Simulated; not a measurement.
# Zr2GeW2: one candidate of a structure search, part 3 of 3

The task: take a trial cell of Zr2GeW2 to zero force and stress.

DFT PBE, scalar-relativistic, plane waves, PAW. The steps go on from the part before.

## 4. Spin check on a coarse mesh

Input file input.yaml:

```yaml
crystal:
  lattice:
    - [-2.1539807042, 2.1539807042, 5.8906535513]
    - [2.1539807042, -2.1539807042, 5.8906535513]
    - [2.1539807042, 2.1539807042, -5.8906535513]
  atoms:
    - { symbol: Zr, position: [0.75, 0.25, 0.5], spin: 1.0 }
    - { symbol: Zr, position: [0.25, 0.75, 0.5], spin: 1.0 }
    - { symbol: Ge, position: [0.0, 0.0, 0.0] }
    - { symbol: W, position: [0.4009589423, 0.4009589423, 0.0] }
    - { symbol: W, position: [0.5990410577, 0.5990410577, 0.0] }
basis:
  ecutwfc: 420
kpoints:
  mp_grid: { grid: [6, 6, 6] }
hamiltonian:
  xc: pbe
scf:
  occupations: { method: gaussian, width: 0.1 }
  lower_state_search: "off"
output:
  forces: true
  stress: true
  eigenvalues: true
  populations: true
magnetization:
  spin_polarized: true
```

Launch:

```
$ dft run input.yaml --threads 1 --pin off --max-ram 2560MiB --backend cpu --events-out ev --progress --plain --runs-dir out
```

The program printed, cut to the lines that bear on the results:

```text
[...]
SCF converged after 18 iterations
Magnetization: 0.0000 μB (33.0000 up, 33.0000 down)
Absolute magnetization: 0.0000 μB (∫|ρ↑−ρ↓|, with the PAW one-centre terms)
Spin contamination: 0.0000 ħ² per cell (⟨S²⟩ above its minimum at these occupations)
[...]
        0.000000      -0.019346      -0.000000
        0.000000      -0.000000       0.143731
  P = ⅓ Tr σ = 0.0350 GPa (0.350 kbar)
--- Band table (eV; the first three rows and the last of 60) ---
[...]
--- Löwdin populations: 5 sites ---
  site symbol       q [e]    m [muB]
     0     Zr     11.8639     0.0000
     1     Zr     11.8639     0.0000
     2     Ge     14.2681     0.0000
     3      W     13.8991     0.0000
     4      W     13.8991     0.0000
  spilling = 0.003120 (of n_electrons = 66.000000)
```

Wall time 40 s (1 thread of Arm Neoverse V1, shared host); peak memory 0.51 GiB.

Per atom:

```
atom  Löwdin electrons
 Zr1             11.86
 Zr2             11.86
 Ge3             14.27
  W4             13.90
  W5             13.90
```

The Löwdin counts miss 0.21 of the 66 electrons, which the atomic orbitals do not span, so they are no charges.

The same cell is solved with trial moments on Zr. The largest site moment that stays is 0.00 μB and the cell's total 0.00 μB. The workflow keeps spin only above 0.25 μB on a site, so the next run goes without spin.

## 5. Relaxation on the finer mesh

The end of the coarse run is made exact in the group found at a tolerance of 0.06 Å and reduced to its primitive cell.

Input file input.yaml:

```yaml
crystal:
  lattice:
    - [-2.1539807042, 2.1539807042, 5.8906535513]
    - [2.1539807042, -2.1539807042, 5.8906535513]
    - [2.1539807042, 2.1539807042, -5.8906535513]
  atoms:
    - { symbol: Zr, position: [0.75, 0.25, 0.5] }
    - { symbol: Zr, position: [0.25, 0.75, 0.5] }
    - { symbol: Ge, position: [0.0, 0.0, 0.0] }
    - { symbol: W, position: [0.4009589423, 0.4009589423, 0.0] }
    - { symbol: W, position: [0.5990410577, 0.5990410577, 0.0] }
basis:
  ecutwfc: 420
kpoints:
  mp_grid: { grid: [12, 12, 12] }
hamiltonian:
  xc: pbe
scf:
  occupations: { method: gaussian, width: 0.1 }
output:
  forces: true
  stress: true
  eigenvalues: true
  write_density: true
  write_potential: true
  elf: true
  volumetric_format: npy
relax:
  adjacent_minimum: "off"
  f_tol: 0.01
  max_steps: 80
  cell: { stress_tol: 0.05 }
```

Launch:

```
$ dft run input.yaml --threads 1 --pin off --max-ram 2560MiB --backend cpu --events-out ev --progress --plain --runs-dir out
```

The program printed:

```text
Warning: RAYON_NUM_THREADS=1 ignored (pool sized by the plan → 1); use --threads N
[... 10 set-up lines as earlier in the session ...]
Crystal: 5 atoms, lattice volume = 109.322 Å³
Basis set: ecut = 420 eV, 2099 PW (Γ), exchange–correlation on 90×90×90 points (8 copies of the dense FFT grid, shifted against one another)
Bands: 40, of which v1, the nominal top of the filled ones, is band 33 counted from 1 (32 counted from 0)
[... 1 set-up line as earlier in the session ...]
Space group: I4/mmm (ITA 139), of the structure as read, at distance tolerance 4.8e-5 Å
k-points: 163 of 1728
[... 10 set-up lines as earlier in the session ...]
SCF iter   1: F=—  HF=-33426.891586 eV  |F-HF|=—  |Δ(HF+E_count)|=         —  Δρ=7.46e-3  dr2=5.92e-2  ethr=1.77e-3  ⟨swp⟩=5.0  Hψ=25660  notcnv=0
preconditioner: auto → Kerker (q_TF=auto, 2.508 Å⁻¹)  [metal: Δε(μ)=0.004 eV  Ē_g=3.962 eV  σ=0.100 eV  W_gap=0.02  n_scr=32 (ndim 8)  ℏωp=17.4 eV  f_vac=0.000  D(μ)=5.93/eV (n_scr^D=60)]
SCF iter   2: F=—  HF=-33426.887232 eV  |F-HF|=—  |Δ(HF+E_count)|=   4.35e-3  Δρ=4.19e-3  dr2=1.78e-2  ethr=8.97e-5  ⟨swp⟩=1.0  Hψ=7827  notcnv=0  defer=2
SCF iter   3: F=—  HF=-33426.886122 eV  |F-HF|=—  |Δ(HF+E_count)|=   1.11e-3  Δρ=5.56e-4  dr2=3.49e-4  ethr=2.70e-5  ⟨swp⟩=2.0  Hψ=8065  notcnv=0  defer=2
SCF iter   4: F=—  HF=-33426.886159 eV  |F-HF|=—  |Δ(HF+E_count)|=   3.64e-5  Δρ=1.45e-4  dr2=2.87e-5  ethr=5.29e-7  ⟨swp⟩=2.1  Hψ=10279  notcnv=0  defer=2
SCF iter   5: F=—  HF=-33426.886160 eV  |F-HF|=—  |Δ(HF+E_count)|=   1.32e-6  Δρ=5.18e-5  dr2=3.65e-6  ethr=4.35e-8  ⟨swp⟩=2.0  Hψ=9576  notcnv=0  defer=2
SCF iter   6: F=—  HF=-33426.886159 eV  |F-HF|=—  |Δ(HF+E_count)|=   1.06e-6  Δρ=2.61e-5  dr2=7.62e-7  ethr=5.53e-9  ⟨swp⟩=2.0  Hψ=9032  notcnv=0  defer=2
SCF iter   7: F=-33426.886158 eV  HF=-33426.886158 eV  |F-HF|=1.27e-8  |Δ(HF+E_count)|=   3.88e-7  Δρ=8.24e-6  dr2=9.08e-8  ethr=1.52e-10  ⟨swp⟩=10.9  Hψ=42667  notcnv=0
SCF 1 converged in 7 iterations: F = -33426.886158 eV  dr2 = 9.08e-8
relax step   1: F+E_penalty+E_count = -33426.88615846 eV  Δ(F+E_penalty+E_count) = +0.000e0 eV  max|allowed force component| = 2.819e-2 eV/Å  Δτ_max = 0.0000 Å  P = +0.057 GPa  Ω = 109.322 Å³  (7 SCF iters, dr2 threshold 1.00e-7 eV, accepted)
Crystal: 5 atoms, lattice volume = 109.372 Å³
[... 2 set-up lines as earlier in the session ...]
iter 1 solved again at ethr=1.25e-7 eV; its pass at ethr=3.10e-3 eV (dr2=8.25e-5 eV) is discarded
SCF iter   1: F=—  HF=-33426.886259 eV  |F-HF|=—  |Δ(HF+E_count)|=         —  Δρ=1.79e-4  dr2=8.01e-5  ethr=1.25e-7  ⟨swp⟩=2.3  Hψ=29031  notcnv=0
preconditioner: auto → Kerker (q_TF=auto, 2.508 Å⁻¹)  [metal: Δε(μ)=0.000 eV  Ē_g=3.956 eV  σ=0.100 eV  W_gap=0.00  n_scr=32 (ndim 8)  ℏωp=17.4 eV  f_vac=0.000  D(μ)=5.94/eV (n_scr^D=60)]
SCF iter   2: F=—  HF=-33426.886242 eV  |F-HF|=—  |Δ(HF+E_count)|=   1.67e-5  Δρ=8.33e-5  dr2=1.43e-5  ethr=1.21e-7  ⟨swp⟩=1.1  Hψ=6547  notcnv=0
SCF iter   3: F=—  HF=-33426.886240 eV  |F-HF|=—  |Δ(HF+E_count)|=   2.14e-6  Δρ=1.86e-5  dr2=7.45e-7  ethr=2.17e-8  ⟨swp⟩=2.0  Hψ=7108  notcnv=0
iter 4 did not close the SCF: its close was put off for the readings that it lacked (scf_convergence_deferred on its scf_iter line)
SCF iter   4: F=-33426.886240 eV  HF=-33426.886240 eV  |F-HF|=7.55e-8  |Δ(HF+E_count)|=   8.50e-8  Δρ=5.01e-6  dr2=5.31e-8  ethr=1.13e-9  ⟨swp⟩=2.0  Hψ=9300  notcnv=0
iter 5 did not close the SCF: its close was put off for the readings that it lacked (scf_convergence_deferred on its scf_iter line)
SCF iter   5: F=-33426.886240 eV  HF=-33426.886240 eV  |F-HF|=1.44e-8  |Δ(HF+E_count)|=   2.21e-8  Δρ=2.57e-6  dr2=1.72e-8  ethr=8.05e-11  ⟨swp⟩=2.0  Hψ=7846  notcnv=0
SCF iter   6: F=-33426.886240 eV  HF=-33426.886240 eV  |F-HF|=6.55e-11  |Δ(HF+E_count)|=   2.53e-9  Δρ=8.26e-7  dr2=8.52e-10  ethr=2.61e-11  ⟨swp⟩=5.4  Hψ=36951  notcnv=0
SCF 2 converged in 6 iterations: F = -33426.886240 eV  dr2 = 8.52e-10
relax step   2: F+E_penalty+E_count = -33426.88623996 eV  Δ(F+E_penalty+E_count) = -8.150e-5 eV  max|allowed force component| = 4.739e-3 eV/Å  Δτ_max = 0.0000 Å  P = -0.022 GPa  Ω = 109.372 Å³  energy of the carried Pulay correction = -9.772e-6 eV  (6 SCF iters, dr2 threshold 8.87e-8 eV, accepted)
Initial wavefunctions: pseudopotential atomic-orbital guess (no wavefunctions were taken with the density)
iter 1 solved again at ethr=1.54e-8 eV; its pass at ethr=3.10e-3 eV (dr2=1.02e-5 eV) is discarded
SCF iter   1: F=—  HF=-33426.886249 eV  |F-HF|=—  |Δ(HF+E_count)|=         —  Δρ=1.82e-6  dr2=1.35e-9  ethr=1.54e-8  ⟨swp⟩=3.3  Hψ=45073  notcnv=0
preconditioner: auto → Kerker (q_TF=auto, 2.508 Å⁻¹)  [metal: Δε(μ)=0.004 eV  Ē_g=3.956 eV  σ=0.100 eV  W_gap=0.02  n_scr=32 (ndim 8)  ℏωp=17.4 eV  f_vac=0.000  D(μ)=5.94/eV (n_scr^D=60)]
SCF iter   2: F=—  HF=-33426.886247 eV  |F-HF|=—  |Δ(HF+E_count)|=   1.93e-6  Δρ=1.03e-6  dr2=5.25e-10  ethr=2.04e-12  ⟨swp⟩=3.0  Hψ=13724  notcnv=0
SCF iter   3: F=—  HF=-33426.886247 eV  |F-HF|=—  |Δ(HF+E_count)|=  1.96e-10  Δρ=2.12e-7  dr2=1.04e-10  ethr=1.00e-12  ⟨swp⟩=2.6  Hψ=11165  notcnv=0
iter 4 did not close the SCF: its close was put off for the readings that it lacked (scf_convergence_deferred on its scf_iter line)
SCF iter   4: F=-33426.886247 eV  HF=-33426.886247 eV  |F-HF|=1.46e-11  |Δ(HF+E_count)|=    0.00e0  Δρ=1.20e-7  dr2=1.98e-11  ethr=1.00e-12  ⟨swp⟩=1.0  Hψ=6520  notcnv=0
iter 5 did not close the SCF: its close was put off for the readings that it lacked (scf_convergence_deferred on its scf_iter line)
SCF iter   5: F=-33426.886247 eV  HF=-33426.886247 eV  |F-HF|=0.00e0  |Δ(HF+E_count)|=  7.28e-12  Δρ=2.59e-8  dr2=5.55e-13  ethr=1.00e-12  ⟨swp⟩=1.0  Hψ=6520  notcnv=0
iter 6 did not close the SCF: its close was put off for the readings that it lacked (scf_convergence_deferred on its scf_iter line)
SCF iter   6: F=-33426.886247 eV  HF=-33426.886247 eV  |F-HF|=0.00e0  |Δ(HF+E_count)|=    0.00e0  Δρ=1.09e-8  dr2=1.57e-13  ethr=1.00e-12  ⟨swp⟩=1.0  Hψ=6520  notcnv=0
iter 7 did not close the SCF: its close was put off for the readings that it lacked (scf_convergence_deferred on its scf_iter line)
SCF iter   7: F=-33426.886247 eV  HF=-33426.886247 eV  |F-HF|=7.28e-12  |Δ(HF+E_count)|=    0.00e0  Δρ=4.43e-9  dr2=2.81e-14  ethr=1.00e-12  ⟨swp⟩=1.0  Hψ=6520  notcnv=0
SCF iter   8: F=-33426.886247 eV  HF=-33426.886247 eV  |F-HF|=1.46e-11  |Δ(HF+E_count)|=  1.46e-11  Δρ=1.47e-9  dr2=2.65e-15  ethr=1.00e-12  ⟨swp⟩=2.1  Hψ=18715  notcnv=0
SCF 3 converged in 8 iterations: F = -33426.886247 eV  dr2 = 2.65e-15
relax step   3: F+E_penalty+E_count = -33426.88624749 eV  Δ(F+E_penalty+E_count) = -7.534e-6 eV  max|allowed force component| = 4.746e-3 eV/Å  Δτ_max = 0.0000 Å  P = -0.022 GPa  Ω = 109.372 Å³  stress off target by 4.04e-2 GPa  SCF on the basis re-selected at this cell (its energy is not comparable with the rows above)  (8 SCF iters)
basis re-selected at this cell: Δ(F+E_penalty+E_count) = -7.534e-6 eV, ΔP = +0.000 GPa vs the last step (what re-selecting the basis moved, of the pressure what is left beyond the Pulay correction that the steps carried, after the strain that the cell walked since its last selection, with what the two solves' SCF thresholds leave and, on support functions, any second-order correction that the steps lacked; it is no measure of the basis error at this ecutwfc). This SCF's stress stands 4.04e-2 GPa from its target on what of the cell is left free (relax.cell.stress_tol is 5.00e-2 GPa) and its largest allowed force component is 4.75e-3 eV/Å (relax.f_tol is 1.00e-2 eV/Å): within both
SCF converged after 8 iterations
Free energy (F): -33426.886247 eV
Harris-Foulkes:  -33426.886247 eV  (|F-HF|=1.46e-11)
Internal energy: -33426.856561 eV  (E = F + TS)
E sigma→0 (E₀):  -33426.871404 eV
Entropy (-TS):   -0.029686 eV (-5.937 meV/atom)
Fermi energy:    13.629776 eV
--- Per-component energies (eV) ---
  E_band       = -656.157170
  E_kinetic    = 1674.166934
  E_local      = -5422.853839  (includes V_loc(G=0)·N_el)
  E_nonlocal   = 587.735256
  E_hartree    = 2071.586085
  E_xc         = -927.655990
  E_vxc        = -917.542705  (∫ρ·V_xc dr)
  E_paw        = -25052.534192  (= ΣΔE_a)
  E_vpaw       = -720.835244  (= ΣTr[D̂ρ^β])
  E_aug_tail   = 0.000258  (compensation charges beyond the density's cutoff)
  E_ewald      = -6357.301072
  E_smearing   = -0.029686  (= −TS)
  E_closure    = 0.000000  (closes the sum)
  Σ components = -33426.886247   (vs F -33426.886247, Δ=0.00e0)
--- Forces (eV/Å), atoms counted from 1 ---
  atom   1  Zr    -0.00000000     0.00000000     0.00000000
  atom   2  Zr     0.00000000    -0.00000000     0.00000000
  atom   3  Ge    -0.00000000     0.00000000     0.00000000
  atom   4  W     -0.00000000     0.00000000    -0.00474579
  atom   5  W     -0.00000000     0.00000000     0.00474579
  max |Σ_I F_I| component: 1.39e-17 eV/Å
--- Stress (GPa, compression-positive) ---
       -0.040397       0.000000       0.000000
        0.000000      -0.040397       0.000000
       -0.000000       0.000000       0.014393
  P = ⅓ Tr σ = -0.0221 GPa (-0.221 kbar)
--- Band table (eV; the first three rows and the last of 163) ---
  k-point 0: bands = ["-59.7310", "-59.5426", "-34.5849", "-34.4063", "-24.8665", "-24.0461", "-24.0461", "-23.8353", "-23.8353", "-23.2163", "-12.9839", "-12.9839", "-12.6934", "-12.5178", "-12.2682", "-12.2682", "-10.9013", "-10.8937", "-10.8937", "-10.8807", "-10.8768", "4.7644", "9.2796", "10.4016", "11.1301", "11.1301", "11.3351", "11.4880", "12.3213", "12.5078", "12.5446", "12.7920", "12.7920", "13.6539", "14.5242", "14.5242", "14.5711", "15.1017", "17.4732", "17.4732"]
  k-point 1: bands = ["-59.7310", "-59.5426", "-34.5790", "-34.4124", "-24.8675", "-24.0467", "-24.0458", "-23.8356", "-23.8346", "-23.2165", "-12.9911", "-12.9340", "-12.6863", "-12.5225", "-12.3273", "-12.2634", "-10.9012", "-10.8938", "-10.8938", "-10.8807", "-10.8766", "4.8635", "9.3253", "10.5017", "11.0991", "11.1149", "11.3912", "11.4238", "12.0349", "12.2478", "12.5701", "12.9470", "13.0250", "14.2324", "14.3119", "14.4195", "14.5736", "15.2249", "16.9684", "17.3019"]
  k-point 2: bands = ["-59.7309", "-59.5426", "-34.5627", "-34.4288", "-24.8704", "-24.0485", "-24.0451", "-23.8367", "-23.8328", "-23.2170", "-13.0105", "-12.7956", "-12.6668", "-12.5354", "-12.4860", "-12.2503", "-10.9010", "-10.8939", "-10.8939", "-10.8807", "-10.8761", "5.1353", "9.3752", "10.7492", "10.7825", "10.9615", "11.1574", "11.6720", "12.1845", "12.3002", "12.6389", "13.1712", "13.4372", "13.9643", "14.0551", "14.4343", "14.9586", "15.2889", "16.6569", "16.8165"]
  k-point 162: bands = ["-59.7309", "-59.5427", "-34.5844", "-34.4063", "-24.8811", "-24.0494", "-24.0494", "-23.8318", "-23.8318", "-23.1990", "-12.9853", "-12.9853", "-12.7001", "-12.5172", "-12.2676", "-12.2676", "-10.9011", "-10.8938", "-10.8938", "-10.8807", "-10.8771", "5.0914", "8.6262", "9.5245", "11.3807", "11.3840", "11.4784", "11.4784", "11.7144", "12.4047", "12.4047", "13.4678", "13.6994", "13.8529", "14.3866", "14.3866", "14.5727", "16.1686", "17.2441", "17.2441"]
--- Relaxed structure (2 steps of the walk, 2 accepted, 1 SCFs on fresh bases) ---
  F+E_penalty+E_count = -33426.88624749 eV   max|allowed force component| = 4.746e-3 eV/Å   (the final SCF, on the basis selected at the relaxed cell)
  cell:  # Å, volume = 109.3716 Å³
    - [-2.1532365280340193, 2.1532365280340193, 5.89740540261497]
    - [2.1532365280340193, -2.1532365280340193, 5.89740540261497]
    - [2.1532365280340193, 2.1532365280340193, -5.89740540261497]
  atoms:
    - { symbol: Zr, position: [0.75, 0.2500000000000001, 0.5] }
    - { symbol: Zr, position: [0.2500000000000001, 0.75, 0.5] }
    - { symbol: Ge, position: [1.1503415570142885e-22, 1.1503415570145261e-22, 1.6485446355392504e-35] }
    - { symbol: W, position: [0.40095763200890344, 0.40095763200890344, -1.1455988145272755e-35] }
    - { symbol: W, position: [0.5990423679910968, 0.5990423679910968, 1.1176573800266098e-36] }
```

It took 2.6 min on 1 thread of Arm Neoverse V1, shared host; peak memory 0.81 GiB.

The steps of the relaxation:

```csv
step,E - E(step 1) (eV/cell),largest force component (eV/Å),pressure (GPa),volume (Å³)
1,0.0000,0.0282,0.06,109.32
2,-0.0001,0.0047,-0.02,109.37
3,-0.0001,0.0047,-0.02,109.37
```

Step 1 is the start. Step 3 repeats the geometry before it on a plane-wave basis chosen anew for that cell, so its energy need not be comparable with the rows above.

Lengths and angles in the start's conventional setting:

|  | before | after | change |
| --- | --- | --- | --- |
| a (Å) | 4.308 | 4.306 | 0.0 % |
| b (Å) | 4.308 | 4.306 | 0.0 % |
| c (Å) | 11.781 | 11.795 | +0.1 % |
| volume (Å³/atom) | 21.86 | 21.87 | 0.0 % |
| shortest distance (Å) | 2.334 | 2.336 | +0.1 % |
| space group (0.01 Å) | I4/mmm | I4/mmm | same |

Forces and stress were held to the start's 16 operations: a distortion of lower symmetry was not tested.

The maps below are laid out on this run's own conventional cell (a, b, c = 4.306, 4.306, 11.795 Å).

Density in a lattice plane of the grid's cell (edges 4.31 and 11.79 Å, at 0.000 of the third edge), which holds Zr and Ge and W.

Ten even steps from '0' (0.06 e/Å³) to '9' (56.53 e/Å³):
```
00000000
00000000
00000000
00000000
00000000
00000000
00000000
00000000
00000000
00000000
00000000
00000000
00000000
00000000
00000000
00000000
00000000
00000000
00000000
90000000
```
Columns run along the first of these edges and rows up along the second, over one cell in 8 and 20 even steps from the bottom left corner. Atoms in the plane (fractional): Zr at (0.50, 0.75), Zr at (0.50, 0.25), Ge at (0.00, 0.00), W at (0.00, 0.40), W at (0.00, 0.60).

ELF in the same plane.

Ten even steps from ' ' (0.01) to '@' (0.80):
```
::==++::..::++==
++++--::::::--++
::::..........::
--....@@@@@@....
**==::@@  @@::==
--==::##@@##::==
%%**==::..::==**
  %%--==::==--%%
%%##::::..::::##
--====::  ::====
%%##::::..::::##
  %%--==::==--%%
%%**==::..::==**
--==::##@@##::==
**==::@@  @@::==
--....@@@@@@....
::::..........::
++++--::::::--++
::==++::..::++==
==::++::  ::++::
```
Columns run along the first of these edges and rows up along the second, over one cell in 8 and 20 even steps from the bottom left corner. Atoms in the plane (fractional): Zr at (0.50, 0.75), Zr at (0.50, 0.25), Ge at (0.00, 0.00), W at (0.00, 0.40), W at (0.00, 0.60).

Both are smooth fields of the valence electrons: close to the nuclei they are not physical.

Maxima of ELF outside the ion cores: 0.58 between the atoms, 1.6 Å from W; 0.47 on the Ge–W line, 1.3 Å from Ge.

## 6. Variant: mp_grid.shift [0.5, 0.5, 0.5], pseudopotentials.kind nc, pseudopotentials.accuracy standard, ecutwfc left out

Input file input.yaml:

```yaml
crystal:
  lattice:
    - [-2.153236528, 2.153236528, 5.8974054026]
    - [2.153236528, -2.153236528, 5.8974054026]
    - [2.153236528, 2.153236528, -5.8974054026]
  atoms:
    - { symbol: Zr, position: [0.75, 0.25, 0.5] }
    - { symbol: Zr, position: [0.25, 0.75, 0.5] }
    - { symbol: Ge, position: [0.0, 0.0, 0.0] }
    - { symbol: W, position: [0.400957632, 0.400957632, 0.0] }
    - { symbol: W, position: [0.599042368, 0.599042368, 0.0] }
kpoints:
  mp_grid: { grid: [12, 12, 12], shift: [0.5, 0.5, 0.5] }
hamiltonian:
  xc: pbe
  pseudopotentials: { kind: nc, accuracy: standard }
scf:
  occupations: { method: gaussian, width: 0.1 }
output:
  forces: true
  eigenvalues: true
  stress: true
```

Launch:

```
$ dft run input.yaml --threads 1 --pin off --max-ram 2560MiB --backend cpu --events-out ev --progress --plain --runs-dir out
```

The program printed, cut to the lines that bear on the results:

```text
Warning: RAYON_NUM_THREADS=1 ignored (pool sized by the plan → 1); use --threads N
[...]
Pseudopotentials: kind: nc
Pseudopotential: Zr, nc, valence charge 12, recommended cutoff 897.975746 eV (normal), Zr.nc.paw (PseudoDojo's, or run here from an input of PseudoDojo's; its table is named by hamiltonian.pseudopotentials.accuracy)
[...]
  atom   2  Zr     0.00000000    -0.00000000    -0.00000000
  atom   3  Ge     0.00000000    -0.00000000     0.00000000
  atom   4  W     -0.00000000    -0.00000000     0.00250307
  atom   5  W      0.00000000     0.00000000    -0.00250307
[...]
--- Stress (GPa, compression-positive) ---
        0.026794       0.000000       0.000000
        0.000000       0.026794       0.000000
        0.000000      -0.000000       0.141819
  P = ⅓ Tr σ = 0.0651 GPa (0.651 kbar)
--- Band table (eV; the first three rows and the last of 159) ---
[...]
```

It took 2.8 min on 1 thread of Arm Neoverse V1, shared host; peak memory 1.5 GiB.

```
    run     ending   energy change  pressure (GPa)  gap (eV)  force (eV/Å)  cycles     time
 step 5  converged               -             0.0      0.00          0.00       -  2.6 min
variant  converged  not comparable             0.1      0.00          0.00      10  2.8 min
```

Total energies don't compare across a change of potentials; pressure, gap, moments and forces, where computed, barely move.

## 7. What came out

What follows sums up all 3 parts. Changes of volume or cell count from the first structure of part 1.

| quantity | value |
| --- | --- |
| symmetry at the end (tolerance 0.05 Å) | space group I4/mmm (No. 139) |
| conventional cell | a = 4.306 Å, b = 4.306 Å, c = 11.795 Å, α = 90.00°, β = 90.00°, γ = 90.00° |
| volume | 21.87 Å³/atom |
| energy over the elements | +1.09 eV/atom |
| gap on the mesh | none (metal) |

What this shows: The space group I4/mmm (No. 139) is kept, and the volume per atom grows by 35.2 % from the first guess. The formation energy is positive, so the separate elements lie lower. No finished test with a distortion of lower symmetry is shown, so the end may be a saddle point. The runs treat W without spin-orbit coupling. Other magnetic orders were not searched.
